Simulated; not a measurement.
# NaHf6: from a guess to a relaxed structure, part 3 of 3

The task: take a trial cell of NaHf6 to zero force and stress.

DFT PBE, scalar-relativistic, plane waves, PAW. The steps go on from the part before.

## (5) A run with other settings

input.yaml reads:

```yaml
crystal:
  lattice:
    - [7.0819474616, 0.0, 0.0]
    - [0.0, 7.0819474616, 0.0]
    - [0.0, 0.0, 7.0819474616]
  atoms:
    - { symbol: Na, position: [0.5, 0.5, 0.5] }
    - { symbol: Hf, position: [0.0, 0.0, 0.2848588378] }
    - { symbol: Hf, position: [0.0, 0.0, 0.7151411622] }
    - { symbol: Hf, position: [0.2848588378, 0.0, 0.0] }
    - { symbol: Hf, position: [0.7151411622, 0.0, 0.0] }
    - { symbol: Hf, position: [0.0, 0.2848588378, 0.0] }
    - { symbol: Hf, position: [0.0, 0.7151411622, 0.0] }
basis:
  ecutwfc: 420
kpoints:
  mp_grid: { grid: [6, 6, 6] }
hamiltonian:
  xc: pbe
  hubbard: { sites: [{ species: Hf, l: d, u_eff: 40.0 }] }
scf:
  occupations: { method: gaussian, width: 0.1 }
  max_iter: 100
output:
  forces: true
  eigenvalues: true
  stress: true
```

The run is started by

```sh
> dft run input.yaml --threads 1 --pin off --max-ram 2048MiB --backend cpu --events-out ev --progress --plain --runs-dir out
```

What it wrote, shortened:

```text
Warning: RAYON_NUM_THREADS=1 ignored (pool sized by the plan → 1); use --threads N
Na: projections on atomic orbitals take those of the free atom [He] 2s2 2p6 3s1, of charge +0.00 (hamiltonian.pseudopotentials.projection_atoms); the dataset's partial waves leave at most 1.8e-8 of an orbital's norm unspanned inside its sphere
[...]
  atom   4  Hf    17.11490161    -0.00000000     0.00000000
  atom   5  Hf   -17.11490161     0.00000000     0.00000000
  atom   6  Hf     0.00000000    17.11490161     0.00000000
  atom   7  Hf    -0.00000000   -17.11490161     0.00000000
[...]
--- Stress (GPa, compression-positive) ---
       58.459653       0.000000       0.000000
        0.000000      58.459653       0.000000
        0.000000       0.000000      58.459653
  P = ⅓ Tr σ = 58.4597 GPa (584.597 kbar)
--- Band table (eV; the first three rows and the last of 20) ---
[...]
Occupation matrices written to <dir>
```

It took 57 s on 1 thread of Arm Neoverse V2, shared host; peak memory 1.2 GiB.

## (6) Checking the result

The program finished normally, with warnings (filled band counts differ across k points). It gives a pressure of 58 GPa and a largest force of 17.1 eV/Å, far from the sound run.

The suspect setting: hamiltonian.hubbard.sites is [{species: Hf, l: d, u_eff: 40.0}]. The Hubbard parameter is far from any physical value.

The way back: delete hamiltonian.hubbard.sites.

| run | ending | energy change | pressure (GPa) | gap (eV) | force (eV/Å) | cycles | time |
| --- | --- | --- | --- | --- | --- | --- | --- |
| step 4 | converged | 0 | 0.0 | 0.00 | 0.00 | - | 3.3 min |
| altered | converged | +17.21 eV/atom (U changed: no physical gain or loss) | 58.5 | 0.00 | 17.11 | 12 | 57 s |

Changing the Hubbard U moves the energy by +17.21 eV/atom, and the pressure goes from 0.0 to 58.5 GPa and the largest force goes from 0.00 to 17.11 eV/Å. The U term adds an energy of its own, so the shift says nothing about which run is better.

## (7) Outcome

What follows sums up all 3 parts. Changes of volume or cell count from the first structure of part 1.

| quantity | value |
| --- | --- |
| symmetry at the end (tolerance 0.05 Å) | space group Pm-3m (No. 221) |
| conventional cell | a = 7.082 Å, b = 7.082 Å, c = 7.082 Å, α = 90.00°, β = 90.00°, γ = 90.00° |
| volume | 50.74 Å³/atom |
| energy over the elements | +1.91 eV/atom |
| gap on the mesh | none (metal) |

What this shows: The space group Pm-3m (No. 221) is kept, and the volume per atom grows by 168.9 % from the first guess. With a positive formation energy it can't be a ground state. No finished test with a distortion of lower symmetry is shown, so the end may be a saddle point. The runs treat Hf without spin-orbit coupling. 
